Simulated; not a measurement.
# Pt: one candidate structure, part 3 of 3

Where does Pt go from the start given, iodine type (Cmce, No. 64)?

DFT r2SCAN, scalar-relativistic, plane waves, PAW.

## (4) The relaxation

Input file input.yaml:

```yaml
crystal:
  lattice:
    - [-1.3992148963, 1.3992148963, 1.9476890912]
    - [1.3992148963, -1.3992148963, 1.9476890912]
    - [1.3992148963, 1.3992148963, -1.9476890912]
  atoms:
    - { symbol: Pt, position: [0.0, 0.0, 0.0] }
basis:
  ecutwfc: 500
kpoints:
  mp_grid: { grid: [28, 28, 28] }
hamiltonian:
  xc: r2scan
scf:
  occupations: { method: gaussian, width: 0.1 }
output:
  forces: true
  stress: true
  eigenvalues: true
relax:
  adjacent_minimum: "off"
  f_tol: 0.01
  max_steps: 80
  cell: { stress_tol: 0.05 }
```

The log of the run:

```text
Warning: RAYON_NUM_THREADS=1 ignored (pool sized by the plan → 1); use --threads N
Engine: dft, x86_64-unknown-linux-gnu
Pseudopotentials: kind: paw
Pseudopotential: Pt, paw, valence charge 18, recommended cutoff 500 eV (meta_gga), Pt.paw
Functional definition: r2SCAN
  parameter k0 = 0.174
  parameter k1 = 0.065
  parameter a1 = 4.9479
  exchange = r2scan_x(k0 = k0, k1 = k1, a1 = a1)
  correlation = r2scan_c
Crystal: 1 atoms, lattice volume = 15.253 Å³
Basis set: ecut = 500 eV, 387 PW (Γ), exchange–correlation on 96×96×96 points (64 copies of the dense FFT grid, shifted against one another)
Bands: 13, of which v1, the nominal top of the filled ones, is band 9 counted from 1 (8 counted from 0)
Symmetry: 16 space group operations
Space group: I4/mmm (ITA 139), of the structure as read, at distance tolerance 2.5e-5 Å
k-points: 1639 of 21952
Non-local potential: Pt, projectors of the file, l = 0: 3, l = 1: 2, l = 2: 2, l = 3: 1
PAW form: soft (Blöchl's): semilocal exchange-correlation on the pseudo side does not see the compensation charge
PAW frozen core: Pt, regenerated for the run's functional (the file was generated under x = pbe(κ = 0.804, μ = 0.2195149727645171), c = pbe(β = 0.06672455060314922))
PAW one-centre angular grid: Pt, 590 points (default); XC on 160 Gauss nodes
Initial density: superposition of atomic densities (neutral atoms: chi_scale 0, normalization atom), corrected by the library's trained network
Initial wavefunctions: pseudopotential atomic-orbital guess
Functional: x = r2scan, c = r2scan; τ floored in thin density (d = 2e-4 eV/Å³)
SCF iter   1: F=—  HF=-12536.786162 eV  |F-HF|=—  |Δ(HF+E_count)|=         —  Δρ=1.38e-2  dr2=2.22e-2  dr2_τ=1.13e-2  ethr=1.77e-3  ⟨swp⟩=5.0  Hψ=116216  notcnv=0
preconditioner: auto → none  [metal: Δε(μ)=0.001 eV  Ē_g=14.789 eV  σ=0.100 eV  W_gap=0.01  n_scr=8 (ndim 8)  ℏωp=30.1 eV  f_vac=0.000  D(μ)=1.85/eV (n_scr^D=26)  sad-step TF]
SCF iter   2: F=—  HF=-12536.790490 eV  |F-HF|=—  |Δ(HF+E_count)|=   4.33e-3  Δρ=6.57e-3  dr2=4.19e-3  dr2_τ=6.57e-4  ethr=1.23e-4  ⟨swp⟩=2.0  Hψ=37632  notcnv=0  defer=12
SCF iter   3: F=—  HF=-12536.790885 eV  |F-HF|=—  |Δ(HF+E_count)|=   3.95e-4  Δρ=1.20e-3  dr2=1.31e-4  dr2_τ=8.32e-6  ethr=2.33e-5  ⟨swp⟩=2.0  Hψ=27949  notcnv=0  defer=12
SCF iter   4: F=—  HF=-12536.790940 eV  |F-HF|=—  |Δ(HF+E_count)|=   5.48e-5  Δρ=2.17e-4  dr2=5.78e-6  dr2_τ=6.50e-7  ethr=7.26e-7  ⟨swp⟩=2.0  Hψ=29171  notcnv=0  defer=12
SCF iter   5: F=—  HF=-12536.790939 eV  |F-HF|=—  |Δ(HF+E_count)|=   2.51e-7  Δρ=3.96e-5  dr2=1.21e-7  dr2_τ=1.48e-8  ethr=3.21e-8  ⟨swp⟩=2.8  Hψ=36339  notcnv=0  defer=12
SCF iter   6: F=-12536.790940 eV  HF=-12536.790940 eV  |F-HF|=1.12e-8  |Δ(HF+E_count)|=   8.97e-8  Δρ=1.92e-5  dr2=2.90e-8  dr2_τ=2.42e-9  ethr=5.56e-10  ⟨swp⟩=4.7  Hψ=79349  notcnv=0
SCF 1 converged in 6 iterations: F = -12536.790940 eV  dr2 = 2.90e-8
relax step   1: F+E_penalty+E_count = -12536.79093959 eV  Δ(F+E_penalty+E_count) = +0.000e0 eV  max|allowed force component| = 0.000e0 eV/Å  Δτ_max = 0.0000 Å  P = +0.731 GPa  Ω = 15.253 Å³  (6 SCF iters, dr2 threshold 1.00e-7 eV, accepted)
Crystal: 1 atoms, lattice volume = 15.366 Å³
Basis set: ecut = 500 eV, 395 PW (Γ), exchange–correlation on 96×96×96 points (64 copies of the dense FFT grid, shifted against one another)
Initial density: handed on by an earlier stage of this run
Initial wavefunctions: those handed on with the density
iter 1 solved again at ethr=9.63e-7 eV; its pass at ethr=3.10e-3 eV (dr2=1.73e-4 eV) is discarded
SCF iter   1: F=—  HF=-12536.787573 eV  |F-HF|=—  |Δ(HF+E_count)|=         —  Δρ=1.96e-3  dr2=1.91e-4  dr2_τ=4.28e-3  ethr=9.63e-7  ⟨swp⟩=2.1  Hψ=156819  notcnv=0
preconditioner: auto → none  [metal: Δε(μ)=0.004 eV  Ē_g=14.656 eV  σ=0.100 eV  W_gap=0.02  n_scr=8 (ndim 8)  ℏωp=30.0 eV  f_vac=0.000  D(μ)=1.88/eV (n_scr^D=26)]
SCF iter   2: F=—  HF=-12536.791239 eV  |F-HF|=—  |Δ(HF+E_count)|=   3.67e-3  Δρ=1.21e-3  dr2=1.08e-4  dr2_τ=2.03e-5  ethr=9.63e-7  ⟨swp⟩=2.0  Hψ=35955  notcnv=0
SCF iter   3: F=—  HF=-12536.791212 eV  |F-HF|=—  |Δ(HF+E_count)|=   2.64e-5  Δρ=6.84e-4  dr2=1.79e-5  dr2_τ=1.72e-6  ethr=6.00e-7  ⟨swp⟩=2.3  Hψ=30516  notcnv=0
SCF iter   4: F=—  HF=-12536.791216 eV  |F-HF|=—  |Δ(HF+E_count)|=   4.10e-6  Δρ=1.65e-4  dr2=3.77e-6  dr2_τ=2.97e-7  ethr=9.97e-8  ⟨swp⟩=2.2  Hψ=31600  notcnv=0
SCF iter   5: F=—  HF=-12536.791216 eV  |F-HF|=—  |Δ(HF+E_count)|=   8.83e-7  Δρ=7.01e-5  dr2=7.24e-7  dr2_τ=2.90e-8  ethr=2.10e-8  ⟨swp⟩=1.1  Hψ=22230  notcnv=0
SCF iter   6: F=—  HF=-12536.791215 eV  |F-HF|=—  |Δ(HF+E_count)|=   1.46e-7  Δρ=2.61e-5  dr2=1.02e-7  dr2_τ=4.63e-9  ethr=4.02e-9  ⟨swp⟩=2.0  Hψ=28355  notcnv=0
SCF iter   7: F=-12536.791215 eV  HF=-12536.791215 eV  |F-HF|=4.05e-9  |Δ(HF+E_count)|=   1.93e-8  Δρ=7.39e-6  dr2=7.95e-9  dr2_τ=4.14e-10  ethr=5.56e-10  ⟨swp⟩=4.0  Hψ=65881  notcnv=0
SCF 2 converged in 7 iterations: F = -12536.791215 eV  dr2 = 7.95e-9
relax step   2: F+E_penalty+E_count = -12536.79121540 eV  Δ(F+E_penalty+E_count) = -2.758e-4 eV  max|allowed force component| = 0.000e0 eV/Å  Δτ_max = 0.0000 Å  P = -1.283 GPa  Ω = 15.366 Å³  energy of the carried Pulay correction = -5.063e-5 eV  (7 SCF iters, dr2 threshold 1.00e-7 eV, accepted)
Crystal: 1 atoms, lattice volume = 15.310 Å³
iter 1 solved again at ethr=1.81e-7 eV; its pass at ethr=3.10e-3 eV (dr2=3.26e-5 eV) is discarded
SCF iter   1: F=—  HF=-12536.791004 eV  |F-HF|=—  |Δ(HF+E_count)|=         —  Δρ=6.22e-4  dr2=3.23e-5  dr2_τ=6.40e-4  ethr=1.81e-7  ⟨swp⟩=2.3  Hψ=139880  notcnv=0
preconditioner: auto → none  [metal: Δε(μ)=0.002 eV  Ē_g=14.708 eV  σ=0.100 eV  W_gap=0.01  n_scr=8 (ndim 8)  ℏωp=30.0 eV  f_vac=0.000  D(μ)=1.87/eV (n_scr^D=26)]
SCF iter   2: F=—  HF=-12536.791592 eV  |F-HF|=—  |Δ(HF+E_count)|=   5.88e-4  Δρ=4.17e-4  dr2=1.74e-5  dr2_τ=3.98e-6  ethr=1.79e-7  ⟨swp⟩=2.0  Hψ=34121  notcnv=0
SCF iter   3: F=—  HF=-12536.791587 eV  |F-HF|=—  |Δ(HF+E_count)|=   4.72e-6  Δρ=2.23e-4  dr2=2.56e-6  dr2_τ=2.82e-7  ethr=9.67e-8  ⟨swp⟩=2.3  Hψ=30560  notcnv=0
SCF iter   4: F=—  HF=-12536.791587 eV  |F-HF|=—  |Δ(HF+E_count)|=   2.36e-7  Δρ=8.00e-5  dr2=9.66e-7  dr2_τ=7.27e-8  ethr=1.42e-8  ⟨swp⟩=2.1  Hψ=33240  notcnv=0
SCF iter   5: F=—  HF=-12536.791587 eV  |F-HF|=—  |Δ(HF+E_count)|=   2.23e-7  Δρ=3.88e-5  dr2=2.32e-7  dr2_τ=8.35e-9  ethr=5.37e-9  ⟨swp⟩=1.1  Hψ=22046  notcnv=0
SCF iter   6: F=-12536.791587 eV  HF=-12536.791587 eV  |F-HF|=2.45e-8  |Δ(HF+E_count)|=   5.17e-8  Δρ=1.58e-5  dr2=3.87e-8  dr2_τ=1.75e-9  ethr=5.56e-10  ⟨swp⟩=4.0  Hψ=67438  notcnv=0
SCF 3 converged in 6 iterations: F = -12536.791587 eV  dr2 = 3.87e-8
relax step   3: F+E_penalty+E_count = -12536.79158680 eV  Δ(F+E_penalty+E_count) = -3.714e-4 eV  max|allowed force component| = 0.000e0 eV/Å  Δτ_max = 0.0000 Å  P = -0.308 GPa  Ω = 15.310 Å³  energy of the carried Pulay correction = -2.533e-5 eV  (6 SCF iters, dr2 threshold 1.00e-7 eV, accepted)
Crystal: 1 atoms, lattice volume = 15.292 Å³
iter 1 solved again at ethr=1.69e-7 eV; its pass at ethr=3.10e-3 eV (dr2=3.05e-5 eV) is discarded
SCF iter   1: F=—  HF=-12536.791221 eV  |F-HF|=—  |Δ(HF+E_count)|=         —  Δρ=8.43e-4  dr2=2.02e-5  dr2_τ=5.79e-4  ethr=1.69e-7  ⟨swp⟩=3.3  Hψ=146731  notcnv=0
preconditioner: auto → none  [metal: Δε(μ)=0.003 eV  Ē_g=14.723 eV  σ=0.100 eV  W_gap=0.02  n_scr=8 (ndim 8)  ℏωp=30.0 eV  f_vac=0.000  D(μ)=1.87/eV (n_scr^D=26)]
SCF iter   2: F=—  HF=-12536.791657 eV  |F-HF|=—  |Δ(HF+E_count)|=   4.36e-4  Δρ=4.62e-4  dr2=8.77e-6  dr2_τ=1.03e-6  ethr=1.12e-7  ⟨swp⟩=2.0  Hψ=36192  notcnv=0
SCF iter   3: F=—  HF=-12536.791657 eV  |F-HF|=—  |Δ(HF+E_count)|=   4.49e-7  Δρ=1.80e-4  dr2=1.02e-6  dr2_τ=2.24e-7  ethr=4.87e-8  ⟨swp⟩=2.5  Hψ=30989  notcnv=0
SCF iter   4: F=-12536.791657 eV  HF=-12536.791657 eV  |F-HF|=1.54e-8  |Δ(HF+E_count)|=   2.27e-7  Δρ=3.01e-5  dr2=6.19e-8  dr2_τ=1.37e-8  ethr=5.56e-10  ⟨swp⟩=3.0  Hψ=88521  notcnv=0
the search or the solves at the SCF's close seem to have found levels that the self-consistency loop had missed (the run counts 15). By its estimate they hold under 1e-12 electrons; where the run keeps them, the occupations were computed again with them
SCF 4 converged in 4 iterations: F = -12536.791657 eV  dr2 = 6.19e-8
relax step   4: F+E_penalty+E_count = -12536.79165672 eV  Δ(F+E_penalty+E_count) = -6.992e-5 eV  max|allowed force component| = 0.000e0 eV/Å  Δτ_max = 0.0000 Å  P = -0.003 GPa  Ω = 15.292 Å³  energy of the carried Pulay correction = -1.740e-5 eV  (4 SCF iters, dr2 threshold 1.00e-7 eV, accepted)
Initial wavefunctions: pseudopotential atomic-orbital guess (no wavefunctions were taken with the density)
iter 1 solved again at ethr=3.47e-9 eV; its pass at ethr=3.10e-3 eV (dr2=6.24e-7 eV) is discarded
SCF iter   1: F=—  HF=-12536.791657 eV  |F-HF|=—  |Δ(HF+E_count)|=         —  Δρ=1.69e-4  dr2=1.36e-7  dr2_τ=1.88e-7  ethr=3.47e-9  ⟨swp⟩=3.1  Hψ=181831  notcnv=0
preconditioner: auto → none  [metal: Δε(μ)=0.002 eV  Ē_g=14.720 eV  σ=0.100 eV  W_gap=0.01  n_scr=8 (ndim 8)  ℏωp=30.0 eV  f_vac=0.000  D(μ)=1.87/eV (n_scr^D=26)]
SCF iter   2: F=—  HF=-12536.791672 eV  |F-HF|=—  |Δ(HF+E_count)|=   1.54e-5  Δρ=8.43e-5  dr2=3.05e-8  dr2_τ=3.78e-7  ethr=7.53e-10  ⟨swp⟩=2.2  Hψ=26366  notcnv=0
SCF iter   3: F=—  HF=-12536.791678 eV  |F-HF|=—  |Δ(HF+E_count)|=   6.23e-6  Δρ=6.54e-6  dr2=2.43e-9  dr2_τ=1.84e-9  ethr=1.69e-10  ⟨swp⟩=2.0  Hψ=29520  notcnv=0
SCF iter   4: F=—  HF=-12536.791678 eV  |F-HF|=—  |Δ(HF+E_count)|=   2.07e-8  Δρ=1.44e-6  dr2=3.45e-11  dr2_τ=6.66e-11  ethr=1.35e-11  ⟨swp⟩=2.0  Hψ=29679  notcnv=0
SCF iter   5: F=-12536.791678 eV  HF=-12536.791678 eV  |F-HF|=2.55e-11  |Δ(HF+E_count)|=   1.29e-9  Δρ=3.14e-7  dr2=3.13e-12  dr2_τ=2.28e-12  ethr=1.00e-12  ⟨swp⟩=5.8  Hψ=88417  notcnv=0
SCF 5 converged in 5 iterations: F = -12536.791678 eV  dr2 = 3.13e-12
relax step   5: F+E_penalty+E_count = -12536.79167836 eV  Δ(F+E_penalty+E_count) = -2.163e-5 eV  max|allowed force component| = 0.000e0 eV/Å  Δτ_max = 0.0000 Å  P = -0.001 GPa  Ω = 15.292 Å³  stress off target by 1.57e-2 GPa  SCF on the basis re-selected at this cell (its energy is not comparable with the rows above)  (5 SCF iters)
basis re-selected at this cell: Δ(F+E_penalty+E_count) = -2.163e-5 eV, ΔP = +0.002 GPa vs the last step (what re-selecting the basis moved, of the pressure what is left beyond the Pulay correction that the steps carried, after the strain that the cell walked since its last selection, with what the two solves' SCF thresholds leave and, on support functions, any second-order correction that the steps lacked; it is no measure of the basis error at this ecutwfc). This SCF's stress stands 1.57e-2 GPa from its target on what of the cell is left free (relax.cell.stress_tol is 5.00e-2 GPa) and its largest allowed force component is 0.00e0 eV/Å (relax.f_tol is 1.00e-2 eV/Å): within both
SCF converged after 5 iterations
Free energy (F): -12536.791678 eV
Harris-Foulkes:  -12536.791678 eV  (|F-HF|=2.55e-11)
Internal energy: -12536.782350 eV  (E = F + TS)
E sigma→0 (E₀):  -12536.787014 eV
Entropy (-TS):   -0.009328 eV (-9.328 meV/atom)
Fermi energy:    22.701141 eV
--- Per-component energies (eV) ---
  E_band       = -153.545214
  E_kinetic    = 637.906530
  E_local      = -1484.170252  (includes V_loc(G=0)·N_el)
  E_nonlocal   = 202.039878
  E_hartree    = 552.202666
  E_xc         = -250.197472
  E_vxc        = -337.646964  (∫ρ·V_xc dr)
  E_paw        = -9479.875452  (= ΣΔE_a)
  E_vpaw       = -297.647984  (= ΣTr[D̂ρ^β])
  E_aug_tail   = 0.000152  (compensation charges beyond the density's cutoff)
  E_vtau       = 21.568074  (kinetic-family band-sum trace: ∫τ·v_τ [+ j·A + Jᵃ·Aᵃ] dr)
  E_ewald      = -2714.456906
  E_core_change = -0.231494  (= ΣΔE_core)
  E_smearing   = -0.009328  (= −TS)
  E_closure    = -0.000000  (closes the sum)
  Σ components = -12536.791678   (vs F -12536.791678, Δ=0.00e0)
--- Forces (eV/Å), atoms counted from 1 ---
  atom   1  Pt    -0.00000000     0.00000000     0.00000000
  max |Σ_I F_I| component: 7.40e-32 eV/Å
--- Stress (GPa, compression-positive) ---
        0.005659      -0.000000      -0.000000
       -0.000000       0.005659       0.000000
        0.000000       0.000000      -0.015706
  P = ⅓ Tr σ = -0.0015 GPa (-0.015 kbar)
--- Band table (eV; the first three rows and the last of 1639) ---
  k-point 0: bands = ["-77.7986", "-31.1816", "-31.1816", "-31.1816", "12.3891", "18.8677", "18.8706", "18.8706", "20.9832", "20.9866", "38.0878", "43.1658", "43.1722"]
  k-point 1: bands = ["-77.7980", "-31.1876", "-31.1839", "-31.1839", "12.4604", "18.8239", "18.9040", "18.9069", "20.9347", "21.0026", "38.1967", "42.9605", "43.1800"]
  k-point 2: bands = ["-77.7963", "-31.2055", "-31.1908", "-31.1908", "12.6719", "18.6886", "19.0128", "19.0155", "20.7869", "21.0576", "38.5172", "42.4851", "43.2028"]
  k-point 1638: bands = ["-77.7516", "-31.6412", "-31.3645", "-31.3645", "15.5626", "15.9882", "22.6433", "23.2151", "23.2151", "24.6930", "31.9218", "34.6746", "34.6746"]
--- Relaxed structure (4 steps of the walk, 4 accepted, 1 SCFs on fresh bases) ---
  F+E_penalty+E_count = -12536.79167836 eV   max|allowed force component| = 0.000e0 eV/Å   (the final SCF, on the basis selected at the relaxed cell)
  cell:  # Å, volume = 15.2922 Å³
    - [-1.3929288259574175, 1.3929288259574175, 1.9703917460012284]
    - [1.3929288259574175, -1.3929288259574175, 1.9703917460012284]
    - [1.3929288259574175, 1.3929288259574175, -1.9703917460012284]
  atoms:
    - { symbol: Pt, position: [0.0, 0.0, 0.0] }
```

It took 2 min on 1 thread of an x86-64 CPU, shared host; peak memory 0.82 GiB.

Relaxation path:

```csv
step,E - E(step 1) (eV/cell),largest force component (eV/Å),pressure (GPa),volume (Å³)
1,0.0000,0.0000,0.73,15.25
2,-0.0003,0.0000,-1.28,15.37
3,-0.0006,0.0000,-0.31,15.31
4,-0.0007,0.0000,0.00,15.29
5,-0.0007,0.0000,0.00,15.29
```

Step 1 is the start. Step 5 repeats the geometry before it on a plane-wave basis chosen anew for that cell, so its energy need not be comparable with the rows above.

Lengths and angles in the start's conventional setting:

|  | before | after | change |
| --- | --- | --- | --- |
| a (Å) | 2.798 | 2.786 | -0.4 % |
| b (Å) | 2.798 | 2.786 | -0.4 % |
| c (Å) | 3.895 | 3.941 | +1.2 % |
| volume (Å³/atom) | 15.25 | 15.29 | +0.3 % |
| shortest distance (Å) | 2.777 | 2.786 | +0.3 % |
| space group (0.01 Å) | I4/mmm | Fm-3m | changed |

## (5) Results

This closing draws on all 3 parts. Changes of volume or cell count from the first structure of part 1.

```
           quantity                                                                      value
cell (conventional)  a = 3.940 Å, b = 3.940 Å, c = 3.940 Å, α = 90.00°, β = 90.00°, γ = 90.00°
        space group                                                            Fm-3m (No. 225)
             volume                                                              15.29 Å³/atom
    gap on the mesh                                                               none (metal)
```

In words: The structure ended in another space group than at the start: Cmce to Fm-3m. Spin-orbit coupling is left out for Pt. Where forces pass 15 eV/Å atoms stand far too close, the PAW spheres overlap strongly and those numbers are rough.
